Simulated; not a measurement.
# Hg2Se: one candidate structure, part 3 of 4

Where does Hg2Se go from the start given, anti-anatase type (I4_1/amd, No. 141)?

DFT PBE, scalar-relativistic, plane waves, PAW. The steps go on from the part before.

### 4 Full relaxation

Input file input.yaml:

```yaml
crystal:
  lattice:
    - [-2.7580763712, 2.7580763712, 7.0699557064]
    - [2.7580763712, -2.7580763712, 7.0699557064]
    - [2.7580763712, 2.7580763712, -7.0699557064]
  atoms:
    - { symbol: Hg, position: [0.2411764292, 0.2411764292, 0.0] }
    - { symbol: Hg, position: [0.9911764292, 0.4911764292, 0.5] }
    - { symbol: Hg, position: [0.5088235708, 0.0088235708, 0.5] }
    - { symbol: Hg, position: [0.7588235708, 0.7588235708, 0.0] }
    - { symbol: Se, position: [0.0, 0.0, 0.0] }
    - { symbol: Se, position: [0.75, 0.25, 0.5] }
basis:
  ecutwfc: 420
kpoints:
  mp_grid: { grid: [10, 10, 10] }
hamiltonian:
  xc: pbe
scf:
  occupations: { method: gaussian, width: 0.1 }
output:
  forces: true
  stress: true
  eigenvalues: true
relax:
  adjacent_minimum: "off"
  f_tol: 0.01
  max_steps: 80
  cell: { stress_tol: 0.05 }
```

Run with:

```bash
dft run input.yaml --threads 1 --pin off --max-ram 2560MiB --backend cpu --events-out ev --progress --plain --runs-dir out
```

Log:

```text
Warning: RAYON_NUM_THREADS=1 ignored (pool sized by the plan → 1); use --threads N
basis.fft_grid_basis auto: the FFT boxes are laid along the combinations [[1, 0, 1], [0, 1, 1], [0, 0, 1]] of the cell's own vectors, 5.516, 5.516 and 8.075 Å long. The dense box has 40×40×54 points. Along the cell's own vectors, as sized, it would have 54×54×54, 1.82 times as many. Of the 16 symmetry operations that the crystal satisfies within crystal.symmetry.tolerance (time reversal apart; of a slab, those that keep its plane) the dense box along the cell's own vectors carries 16, and the one as laid loses 12 of those. basis.fft_grid_basis: typed keeps the cell's own vectors: state it where this run's energies or levels are differenced outside the engine with another run's, or held beside a run that keeps those vectors.
[... 9 set-up lines as earlier in the session ...]
Crystal: 6 atoms, lattice volume = 215.124 Å³
Basis set: ecut = 420 eV, 4191 PW (Γ), FFT grids on a1+a3, a2+a3, a3, exchange–correlation on 80×80×108 points (8 copies of the dense FFT grid, shifted against one another)
Bands: 68, of which v1, the nominal top of the filled ones, is band 56 counted from 1 (55 counted from 0)
[... 1 set-up line as earlier in the session ...]
Space group: I41/amd (ITA 141), of the structure as read, at distance tolerance 6.0e-5 Å
k-points: 102 of 1000
[... 8 set-up lines as earlier in the session ...]
SCF iter   1: F=—  HF=-66191.698074 eV  |F-HF|=—  |Δ(HF+E_count)|=         —  Δρ=3.33e-3  dr2=5.35e-2  ethr=1.77e-3  ⟨swp⟩=6.0  Hψ=24645  notcnv=0  defer=115
preconditioner: auto → Resta (q_TF=auto, 2.447 Å⁻¹)  ε∞=4.9  [insulator: Δε(μ)=0.400 eV  Ē_g=9.912 eV  σ=0.100 eV  W_gap=1.00  n_scr=52 (ndim 8)  ℏωp=19.6 eV  f_vac=0.249  D(μ)=0.01/eV (n_scr^D=0)  ε∞_Penn≈4.9]
SCF iter   2: F=—  HF=-66191.690531 eV  |F-HF|=—  |Δ(HF+E_count)|=   7.54e-3  Δρ=1.69e-3  dr2=1.27e-2  ethr=4.78e-5  ⟨swp⟩=1.9  Hψ=8491  notcnv=0  defer=142
SCF iter   3: F=—  HF=-66191.688649 eV  |F-HF|=—  |Δ(HF+E_count)|=   1.88e-3  Δρ=5.71e-4  dr2=1.52e-3  ethr=1.13e-5  ⟨swp⟩=2.8  Hψ=10266  notcnv=0  defer=142
SCF iter   4: F=—  HF=-66191.688834 eV  |F-HF|=—  |Δ(HF+E_count)|=   1.86e-4  Δρ=2.29e-4  dr2=2.53e-4  ethr=1.36e-6  ⟨swp⟩=2.0  Hψ=10570  notcnv=0  defer=142
SCF iter   5: F=—  HF=-66191.688882 eV  |F-HF|=—  |Δ(HF+E_count)|=   4.73e-5  Δρ=9.83e-5  dr2=3.80e-5  ethr=2.26e-7  ⟨swp⟩=2.0  Hψ=10570  notcnv=0  defer=142
SCF iter   6: F=—  HF=-66191.689122 eV  |F-HF|=—  |Δ(HF+E_count)|=   2.40e-4  Δρ=2.85e-5  dr2=2.75e-6  ethr=3.39e-8  ⟨swp⟩=2.0  Hψ=9556  notcnv=0  defer=142
SCF iter   7: F=—  HF=-66191.689129 eV  |F-HF|=—  |Δ(HF+E_count)|=   6.92e-6  Δρ=8.04e-6  dr2=2.10e-7  ethr=2.45e-9  ⟨swp⟩=2.0  Hψ=9168  notcnv=0  defer=142
SCF iter   8: F=-66191.689130 eV  HF=-66191.689130 eV  |F-HF|=6.18e-8  |Δ(HF+E_count)|=   7.08e-7  Δρ=2.35e-6  dr2=1.65e-8  ethr=8.93e-11  ⟨swp⟩=10.3  Hψ=29944  notcnv=0
SCF 1 converged in 8 iterations: F = -66191.689130 eV  dr2 = 1.65e-8
relax step   1: F+E_penalty+E_count = -66191.68912968 eV  Δ(F+E_penalty+E_count) = +0.000e0 eV  max|allowed force component| = 7.655e-3 eV/Å  Δτ_max = 0.0000 Å  P = +0.331 GPa  Ω = 215.124 Å³  (8 SCF iters, dr2 threshold 1.00e-7 eV, accepted)
Crystal: 6 atoms, lattice volume = 218.344 Å³
Basis set: ecut = 420 eV, 4295 PW (Γ), FFT grids on a1+a3, a2+a3, a3, exchange–correlation on 80×80×108 points (8 copies of the dense FFT grid, shifted against one another)
[... 2 set-up lines as earlier in the session ...]
iter 1 solved again at ethr=5.24e-7 eV; its pass at ethr=3.10e-3 eV (dr2=5.86e-4 eV) is discarded
SCF iter   1: F=—  HF=-66191.693100 eV  |F-HF|=—  |Δ(HF+E_count)|=         —  Δρ=5.25e-4  dr2=4.79e-4  ethr=5.24e-7  ⟨swp⟩=2.9  Hψ=34308  notcnv=0
preconditioner: auto → Resta (q_TF=auto, 2.441 Å⁻¹)  ε∞=4.9  [insulator: Δε(μ)=0.395 eV  Ē_g=9.905 eV  σ=0.100 eV  W_gap=0.99  n_scr=52 (ndim 8)  ℏωp=19.5 eV  f_vac=0.253  D(μ)=0.01/eV (n_scr^D=0)  ε∞_Penn≈4.9]
SCF iter   2: F=—  HF=-66191.692986 eV  |F-HF|=—  |Δ(HF+E_count)|=   1.14e-4  Δρ=2.61e-4  dr2=1.01e-4  ethr=4.28e-7  ⟨swp⟩=2.0  Hψ=7414  notcnv=0
SCF iter   3: F=—  HF=-66191.693160 eV  |F-HF|=—  |Δ(HF+E_count)|=   1.74e-4  Δρ=4.97e-5  dr2=5.30e-6  ethr=9.04e-8  ⟨swp⟩=2.9  Hψ=11028  notcnv=0
SCF iter   4: F=—  HF=-66191.693160 eV  |F-HF|=—  |Δ(HF+E_count)|=   1.15e-7  Δρ=1.79e-5  dr2=1.10e-6  ethr=4.73e-9  ⟨swp⟩=2.0  Hψ=11032  notcnv=0
SCF iter   5: F=-66191.693161 eV  HF=-66191.693160 eV  |F-HF|=1.18e-7  |Δ(HF+E_count)|=   3.35e-7  Δρ=6.50e-6  dr2=1.50e-7  ethr=2.71e-10  ⟨swp⟩=5.4  Hψ=26597  notcnv=0
SCF 2 converged in 5 iterations: F = -66191.693161 eV  dr2 = 1.50e-7
relax step   2: F+E_penalty+E_count = -66191.69316055 eV  Δ(F+E_penalty+E_count) = -4.031e-3 eV  max|allowed force component| = 3.991e-3 eV/Å  Δτ_max = 0.0140 Å  P = +0.064 GPa  Ω = 218.344 Å³  energy of the carried Pulay correction = -5.266e-4 eV  (5 SCF iters, dr2 threshold 3.03e-7 eV, accepted)
Crystal: 6 atoms, lattice volume = 220.860 Å³
Basis set: ecut = 420 eV, 4321 PW (Γ), FFT grids on a1+a3, a2+a3, a3, exchange–correlation on 80×80×108 points (8 copies of the dense FFT grid, shifted against one another)
iter 1 solved again at ethr=1.04e-6 eV; its pass at ethr=3.10e-3 eV (dr2=1.17e-3 eV) is discarded
SCF iter   1: F=—  HF=-66191.694550 eV  |F-HF|=—  |Δ(HF+E_count)|=         —  Δρ=7.71e-4  dr2=8.33e-4  ethr=1.04e-6  ⟨swp⟩=2.0  Hψ=35191  notcnv=0
preconditioner: auto → Resta (q_TF=auto, 2.436 Å⁻¹)  ε∞=4.8  [insulator: Δε(μ)=0.374 eV  Ē_g=9.882 eV  σ=0.100 eV  W_gap=0.99  n_scr=52 (ndim 8)  ℏωp=19.4 eV  f_vac=0.260  D(μ)=0.01/eV (n_scr^D=0)  ε∞_Penn≈4.8]
SCF iter   2: F=—  HF=-66191.694373 eV  |F-HF|=—  |Δ(HF+E_count)|=   1.77e-4  Δρ=3.93e-4  dr2=1.92e-4  ethr=7.44e-7  ⟨swp⟩=1.8  Hψ=7177  notcnv=0
SCF iter   3: F=—  HF=-66191.694335 eV  |F-HF|=—  |Δ(HF+E_count)|=   3.81e-5  Δρ=6.78e-5  dr2=1.19e-5  ethr=1.72e-7  ⟨swp⟩=2.8  Hψ=11034  notcnv=0
SCF iter   4: F=—  HF=-66191.694538 eV  |F-HF|=—  |Δ(HF+E_count)|=   2.03e-4  Δρ=2.64e-5  dr2=2.62e-6  ethr=1.07e-8  ⟨swp⟩=2.0  Hψ=11032  notcnv=0
SCF iter   5: F=—  HF=-66191.694539 eV  |F-HF|=—  |Δ(HF+E_count)|=   8.08e-7  Δρ=8.88e-6  dr2=2.88e-7  ethr=2.34e-9  ⟨swp⟩=2.1  Hψ=10031  notcnv=0
SCF iter   6: F=-66191.694539 eV  HF=-66191.694539 eV  |F-HF|=2.60e-8  |Δ(HF+E_count)|=   2.46e-7  Δρ=3.89e-6  dr2=4.32e-8  ethr=7.29e-11  ⟨swp⟩=5.0  Hψ=25426  notcnv=0
SCF 3 converged in 6 iterations: F = -66191.694539 eV  dr2 = 4.32e-8
relax step   3: F+E_penalty+E_count = -66191.69453940 eV  Δ(F+E_penalty+E_count) = -1.379e-3 eV  max|allowed force component| = 8.269e-3 eV/Å  Δτ_max = 0.0226 Å  P = -0.015 GPa  Ω = 220.860 Å³  energy of the carried Pulay correction = -9.126e-4 eV  (6 SCF iters, dr2 threshold 8.17e-8 eV, accepted)
Crystal: 6 atoms, lattice volume = 222.163 Å³
iter 1 solved again at ethr=2.74e-7 eV; its pass at ethr=3.10e-3 eV (dr2=3.07e-4 eV) is discarded
SCF iter   1: F=—  HF=-66191.694975 eV  |F-HF|=—  |Δ(HF+E_count)|=         —  Δρ=3.05e-4  dr2=2.90e-4  ethr=2.74e-7  ⟨swp⟩=3.0  Hψ=34065  notcnv=0
preconditioner: auto → Resta (q_TF=auto, 2.434 Å⁻¹)  ε∞=4.8  [insulator: Δε(μ)=0.397 eV  Ē_g=9.870 eV  σ=0.100 eV  W_gap=0.99  n_scr=52 (ndim 8)  ℏωp=19.3 eV  f_vac=0.262  D(μ)=0.01/eV (n_scr^D=0)  ε∞_Penn≈4.8]
SCF iter   2: F=—  HF=-66191.694909 eV  |F-HF|=—  |Δ(HF+E_count)|=   6.59e-5  Δρ=1.43e-4  dr2=5.25e-5  ethr=2.59e-7  ⟨swp⟩=2.0  Hψ=7552  notcnv=0
SCF iter   3: F=—  HF=-66191.694930 eV  |F-HF|=—  |Δ(HF+E_count)|=   2.06e-5  Δρ=3.76e-5  dr2=3.71e-6  ethr=4.69e-8  ⟨swp⟩=2.0  Hψ=11032  notcnv=0
SCF iter   4: F=—  HF=-66191.695096 eV  |F-HF|=—  |Δ(HF+E_count)|=   1.66e-4  Δρ=1.54e-5  dr2=8.41e-7  ethr=3.32e-9  ⟨swp⟩=2.0  Hψ=11032  notcnv=0
SCF iter   5: F=—  HF=-66191.695097 eV  |F-HF|=—  |Δ(HF+E_count)|=   3.78e-7  Δρ=4.28e-6  dr2=1.01e-7  ethr=7.51e-10  ⟨swp⟩=2.0  Hψ=7784  notcnv=0
SCF iter   6: F=-66191.695097 eV  HF=-66191.695097 eV  |F-HF|=1.14e-8  |Δ(HF+E_count)|=   1.10e-7  Δρ=1.94e-6  dr2=9.28e-9  ethr=1.90e-11  ⟨swp⟩=5.1  Hψ=24177  notcnv=0
SCF 4 converged in 6 iterations: F = -66191.695097 eV  dr2 = 9.28e-9
relax step   4: F+E_penalty+E_count = -66191.69509664 eV  Δ(F+E_penalty+E_count) = -5.572e-4 eV  max|allowed force component| = 4.462e-3 eV/Å  Δτ_max = 0.0044 Å  P = -0.045 GPa  Ω = 222.163 Å³  energy of the carried Pulay correction = -1.106e-3 eV  (6 SCF iters, dr2 threshold 2.13e-8 eV, accepted)
Crystal: 6 atoms, lattice volume = 222.569 Å³
Basis set: ecut = 420 eV, 4337 PW (Γ), FFT grids on a1+a3, a2+a3, a3, exchange–correlation on 80×80×108 points (8 copies of the dense FFT grid, shifted against one another)
iter 1 solved again at ethr=6.52e-7 eV; its pass at ethr=3.10e-3 eV (dr2=7.30e-4 eV) is discarded
SCF iter   1: F=—  HF=-66191.695291 eV  |F-HF|=—  |Δ(HF+E_count)|=         —  Δρ=2.66e-4  dr2=1.85e-4  ethr=6.52e-7  ⟨swp⟩=2.4  Hψ=28477  notcnv=0
preconditioner: auto → Resta (q_TF=auto, 2.433 Å⁻¹)  ε∞=4.8  [insulator: Δε(μ)=0.421 eV  Ē_g=9.873 eV  σ=0.100 eV  W_gap=1.00  n_scr=52 (ndim 8)  ℏωp=19.3 eV  f_vac=0.263  D(μ)=0.00/eV (n_scr^D=0)  ε∞_Penn≈4.8]
SCF iter   2: F=—  HF=-66191.695248 eV  |F-HF|=—  |Δ(HF+E_count)|=   4.29e-5  Δρ=1.26e-4  dr2=3.14e-5  ethr=1.65e-7  ⟨swp⟩=2.1  Hψ=10321  notcnv=0
SCF iter   3: F=—  HF=-66191.695269 eV  |F-HF|=—  |Δ(HF+E_count)|=   2.03e-5  Δρ=3.44e-5  dr2=3.09e-6  ethr=2.81e-8  ⟨swp⟩=2.0  Hψ=11162  notcnv=0
SCF iter   4: F=—  HF=-66191.695437 eV  |F-HF|=—  |Δ(HF+E_count)|=   1.69e-4  Δρ=1.25e-5  dr2=5.80e-7  ethr=2.76e-9  ⟨swp⟩=2.0  Hψ=11082  notcnv=0
SCF iter   5: F=—  HF=-66191.695438 eV  |F-HF|=—  |Δ(HF+E_count)|=   2.02e-7  Δρ=3.62e-6  dr2=7.76e-8  ethr=5.18e-10  ⟨swp⟩=2.0  Hψ=8665  notcnv=0
SCF iter   6: F=-66191.695438 eV  HF=-66191.695438 eV  |F-HF|=1.14e-8  |Δ(HF+E_count)|=   6.96e-8  Δρ=1.83e-6  dr2=8.65e-9  ethr=1.68e-11  ⟨swp⟩=4.6  Hψ=24941  notcnv=0
SCF 5 converged in 6 iterations: F = -66191.695438 eV  dr2 = 8.65e-9
relax step   5: F+E_penalty+E_count = -66191.69543771 eV  Δ(F+E_penalty+E_count) = -3.411e-4 eV  max|allowed force component| = 1.567e-3 eV/Å  Δτ_max = 0.0052 Å  P = +0.015 GPa  Ω = 222.569 Å³  energy of the carried Pulay correction = -1.154e-3 eV  (6 SCF iters, dr2 threshold 1.89e-8 eV, accepted)
Basis set: ecut = 420 eV, 4337 PW (Γ), FFT grids on a1+a3, a2+a3, a3, exchange–correlation on 80×80×120 points (8 copies of the dense FFT grid, shifted against one another)
[... 1 set-up line as earlier in the session ...]
iter 1 solved again at ethr=1.17e-7 eV; its pass at ethr=3.10e-3 eV (dr2=1.31e-4 eV) is discarded
SCF iter   1: F=—  HF=-66191.679166 eV  |F-HF|=—  |Δ(HF+E_count)|=         —  Δρ=3.99e-4  dr2=1.22e-5  ethr=1.17e-7  ⟨swp⟩=3.0  Hψ=42700  notcnv=0
preconditioner: auto → Resta (q_TF=auto, 2.433 Å⁻¹)  ε∞=4.8  [insulator: Δε(μ)=0.423 eV  Ē_g=9.876 eV  σ=0.100 eV  W_gap=1.00  n_scr=52 (ndim 8)  ℏωp=19.3 eV  f_vac=0.261  D(μ)=0.00/eV (n_scr^D=0)  ε∞_Penn≈4.8]
SCF iter   2: F=—  HF=-66191.691563 eV  |F-HF|=—  |Δ(HF+E_count)|=   1.24e-2  Δρ=2.02e-4  dr2=2.42e-6  ethr=1.09e-8  ⟨swp⟩=2.0  Hψ=10013  notcnv=0
SCF iter   3: F=—  HF=-66191.696353 eV  |F-HF|=—  |Δ(HF+E_count)|=   4.79e-3  Δρ=3.19e-5  dr2=1.69e-7  ethr=2.16e-9  ⟨swp⟩=3.0  Hψ=10917  notcnv=0
SCF iter   4: F=—  HF=-66191.696470 eV  |F-HF|=—  |Δ(HF+E_count)|=   1.17e-4  Δρ=6.82e-6  dr2=5.51e-8  ethr=1.51e-10  ⟨swp⟩=2.0  Hψ=11036  notcnv=0
SCF iter   5: F=—  HF=-66191.696474 eV  |F-HF|=—  |Δ(HF+E_count)|=   4.67e-6  Δρ=1.64e-6  dr2=1.32e-8  ethr=4.92e-11  ⟨swp⟩=2.0  Hψ=11036  notcnv=0
SCF iter   6: F=—  HF=-66191.696474 eV  |F-HF|=—  |Δ(HF+E_count)|=   1.19e-7  Δρ=5.52e-7  dr2=1.93e-9  ethr=1.18e-11  ⟨swp⟩=2.0  Hψ=11036  notcnv=0
SCF iter   7: F=—  HF=-66191.696474 eV  |F-HF|=—  |Δ(HF+E_count)|=   1.30e-9  Δρ=2.04e-7  dr2=1.32e-10  ethr=1.72e-12  ⟨swp⟩=2.1  Hψ=9105  notcnv=0
SCF iter   8: F=-66191.696474 eV  HF=-66191.696474 eV  |F-HF|=1.46e-11  |Δ(HF+E_count)|=  7.71e-10  Δρ=5.67e-8  dr2=1.15e-11  ethr=1.00e-12  ⟨swp⟩=4.8  Hψ=21558  notcnv=0
SCF 6 converged in 8 iterations: F = -66191.696474 eV  dr2 = 1.15e-11
relax step   6: F+E_penalty+E_count = -66191.69647434 eV  Δ(F+E_penalty+E_count) = -1.037e-3 eV  max|allowed force component| = 1.563e-3 eV/Å  Δτ_max = 0.0000 Å  P = +0.011 GPa  Ω = 222.569 Å³  stress off target by 1.10e-2 GPa  SCF on the basis re-selected at this cell (its energy is not comparable with the rows above)  (8 SCF iters)
basis re-selected at this cell: Δ(F+E_penalty+E_count) = -1.037e-3 eV, ΔP = -0.004 GPa vs the last step (what re-selecting the basis moved, of the pressure what is left beyond the Pulay correction that the steps carried, after the strain that the cell walked since its last selection, with what the two solves' SCF thresholds leave and, on support functions, any second-order correction that the steps lacked; it is no measure of the basis error at this ecutwfc). The dense FFT grid was sized anew with the basis: this SCF ran on 40×40×60 points, the steps before it on 40×40×54, so part of this shift can come from that change (see relax.cell in the input reference). This SCF's stress stands 1.10e-2 GPa from its target on what of the cell is left free (relax.cell.stress_tol is 5.00e-2 GPa) and its largest allowed force component is 1.56e-3 eV/Å (relax.f_tol is 1.00e-2 eV/Å): within both
SCF converged after 8 iterations
Free energy (F): -66191.696474 eV
Harris-Foulkes:  -66191.696474 eV  (|F-HF|=1.46e-11)
Internal energy: -66191.696459 eV  (E = F + TS)
E sigma→0 (E₀):  -66191.696467 eV
Entropy (-TS):   -0.000015 eV (-0.003 meV/atom)
Fermi energy:    6.726562 eV
--- Per-component energies (eV) ---
  E_band       = -2993.038174
  E_kinetic    = 2651.243198
  E_local      = -19925.750525  (includes V_loc(G=0)·N_el)
  E_nonlocal   = -898.179729
  E_hartree    = 8880.244624
  E_xc         = -1087.092061
  E_vxc        = -1240.699797  (∫ρ·V_xc dr)
  E_paw        = -43605.682486  (= ΣΔE_a)
  E_vpaw       = -1340.142794  (= ΣTr[D̂ρ^β])
  E_aug_tail   = 0.002513  (compensation charges beyond the density's cutoff)
  E_ewald      = -12206.481994
  E_smearing   = -0.000015  (= −TS)
  E_closure    = -0.000000  (closes the sum)
  Σ components = -66191.696474   (vs F -66191.696474, Δ=0.00e0)
--- Forces (eV/Å), atoms counted from 1 ---
  atom   1  Hg     0.00000000     0.00000000     0.00156260
  atom   2  Hg     0.00000000     0.00000000     0.00156260
  atom   3  Hg     0.00000000    -0.00000000    -0.00156260
  atom   4  Hg     0.00000000     0.00000000    -0.00156260
  atom   5  Se    -0.00000000     0.00000000     0.00000000
  atom   6  Se     0.00000000    -0.00000000     0.00000000
  max |Σ_I F_I| component: 1.30e-18 eV/Å
--- Stress (GPa, compression-positive) ---
        0.011007       0.000000       0.000000
        0.000000       0.011007       0.000000
        0.000000      -0.000000       0.009532
  P = ⅓ Tr σ = 0.0105 GPa (0.105 kbar)
--- Band table (eV; the first three rows and the last of 102) ---
  k-point 0: bands = ["-107.8240", "-107.8240", "-107.8240", "-107.8240", "-56.3122", "-56.3122", "-56.3121", "-56.3121", "-56.2855", "-56.2855", "-56.2855", "-56.2855", "-56.2270", "-56.2269", "-56.2269", "-56.2268", "-41.3432", "-41.3432", "-41.3423", "-41.3423", "-41.1714", "-41.1714", "-41.1714", "-41.1714", "-41.1154", "-41.1154", "-6.6027", "-6.4457", "-0.0469", "-0.0006", "0.1514", "0.1715", "0.2262", "0.2420", "0.2420", "0.2549", "0.2689", "0.2689", "0.3827", "0.3827", "0.4255", "0.4380", "0.4432", "0.4492", "0.4492", "0.5073", "0.5117", "0.7942", "3.1130", "3.3118", "3.3118", "3.4770", "3.4877", "3.4877", "4.1033", "4.2377", "5.1451", "5.8123", "10.2371", "10.8239", "10.8239", "11.0337", "11.0652", "11.0652", "11.4766", "13.0797", "14.2946", "14.2946"]
  k-point 1: bands = ["-107.8240", "-107.8240", "-107.8240", "-107.8240", "-56.3122", "-56.3122", "-56.3121", "-56.3121", "-56.2855", "-56.2855", "-56.2854", "-56.2854", "-56.2270", "-56.2269", "-56.2269", "-56.2269", "-41.3431", "-41.3431", "-41.3423", "-41.3423", "-41.1714", "-41.1714", "-41.1714", "-41.1714", "-41.1154", "-41.1154", "-6.5665", "-6.4153", "-0.0362", "0.0066", "0.0658", "0.0760", "0.2259", "0.2358", "0.2522", "0.2552", "0.2600", "0.2895", "0.3694", "0.3811", "0.3842", "0.4186", "0.4335", "0.4431", "0.4540", "0.4768", "0.4870", "0.6801", "2.6734", "2.9140", "2.9211", "2.9849", "3.6485", "4.5176", "4.7586", "4.7717", "5.5347", "5.8796", "10.0710", "10.1662", "10.1811", "11.0266", "11.2997", "11.4536", "11.5486", "12.8032", "14.0707", "14.4917"]
  k-point 2: bands = ["-107.8240", "-107.8240", "-107.8240", "-107.8240", "-56.3124", "-56.3123", "-56.3120", "-56.3120", "-56.2857", "-56.2857", "-56.2853", "-56.2853", "-56.2270", "-56.2269", "-56.2269", "-56.2269", "-41.3431", "-41.3431", "-41.3423", "-41.3423", "-41.1714", "-41.1714", "-41.1714", "-41.1714", "-41.1153", "-41.1153", "-6.4671", "-6.3340", "-0.1564", "-0.1506", "-0.0517", "-0.0357", "0.1671", "0.2096", "0.2122", "0.2265", "0.2882", "0.2963", "0.3303", "0.3524", "0.3681", "0.3734", "0.3878", "0.4016", "0.4532", "0.4616", "0.4666", "0.4719", "2.2062", "2.5981", "2.6248", "2.6431", "3.9703", "5.4103", "5.6919", "5.8860", "6.2993", "6.4487", "8.9847", "9.1635", "10.0929", "11.0670", "11.2291", "11.5664", "11.9134", "12.2694", "14.3820", "14.4739"]
  k-point 101: bands = ["-107.8240", "-107.8240", "-107.8240", "-107.8240", "-56.3122", "-56.3122", "-56.3121", "-56.3121", "-56.2855", "-56.2855", "-56.2855", "-56.2855", "-56.2270", "-56.2270", "-56.2268", "-56.2268", "-41.3431", "-41.3431", "-41.3423", "-41.3423", "-41.1714", "-41.1714", "-41.1714", "-41.1714", "-41.1154", "-41.1154", "-6.5249", "-6.5249", "-0.0239", "-0.0239", "0.1656", "0.1656", "0.1739", "0.1739", "0.2301", "0.2301", "0.3514", "0.3514", "0.4111", "0.4111", "0.4157", "0.4157", "0.4638", "0.4638", "0.5096", "0.5096", "0.5509", "0.5509", "3.1474", "3.1474", "3.2566", "3.2566", "3.6496", "3.6496", "4.4671", "4.4671", "5.3198", "5.3198", "10.0378", "10.0378", "10.6595", "10.6595", "11.5791", "11.5791", "12.5966", "12.5966", "13.0230", "13.0230"]
--- Relaxed structure (5 steps of the walk, 5 accepted, 1 SCFs on fresh bases) ---
  F+E_penalty+E_count = -66191.69647434 eV   max|allowed force component| = 1.563e-3 eV/Å   (the final SCF, on the basis selected at the relaxed cell)
  cell:  # Å, volume = 222.5693 Å³
    - [-2.7632528328250348, 2.7632528328250348, 7.287255783958625]
    - [2.7632528328250348, -2.7632528328250348, 7.287255783958625]
    - [2.7632528328250348, 2.7632528328250348, -7.287255783958625]
  atoms:
    - { symbol: Hg, position: [0.23927233276427817, 0.23927233276427817, -2.4195279173947984e-34] }
    - { symbol: Hg, position: [0.9892723327642783, 0.4892723327642781, 0.5000000000000001] }
    - { symbol: Hg, position: [0.5107276672357218, 0.010727667235721805, 0.5] }
    - { symbol: Hg, position: [0.7607276672357217, 0.7607276672357217, 1.6897897799699412e-34] }
    - { symbol: Se, position: [-6.03989094797452e-35, 9.293445037192827e-36, 4.227911917857294e-36] }
    - { symbol: Se, position: [0.7500000000000001, 0.24999999999999994, 0.5000000000000001] }
```

Wall time 6.8 min (1 thread of Arm Neoverse V2, shared host); peak memory 1.2 GiB.

The steps of the relaxation:

```csv
step,energy from step 1 (eV/cell),largest force component (eV/Å),pressure (GPa),volume (Å³)
1,0.0000,0.0077,0.33,215.12
2,-0.0040,0.0040,0.06,218.34
3,-0.0054,0.0083,-0.02,220.86
4,-0.0060,0.0045,-0.05,222.16
5,-0.0063,0.0016,0.01,222.57
6,-0.0073,0.0016,0.01,222.57
```

Step 1 is the start. Step 6 repeats the geometry before it on a plane-wave basis chosen anew for that cell, so its energy need not be comparable with the rows above.

Lengths and angles in the start's conventional setting:

|  | before | after | change |
| --- | --- | --- | --- |
| a (Å) | 5.516 | 5.527 | +0.2 % |
| b (Å) | 5.516 | 5.527 | +0.2 % |
| c (Å) | 14.140 | 14.575 | +3.1 % |
| volume (Å³/atom) | 35.85 | 37.09 | +3.5 % |
| shortest distance (Å) | 2.761 | 2.768 | +0.2 % |
| space group (0.01 Å) | I4_1/amd | I4_1/amd | same |

The run keeps the 16 symmetry operations of the start, so it could not have lowered the symmetry.

(Part 3 of 4 ends here.)
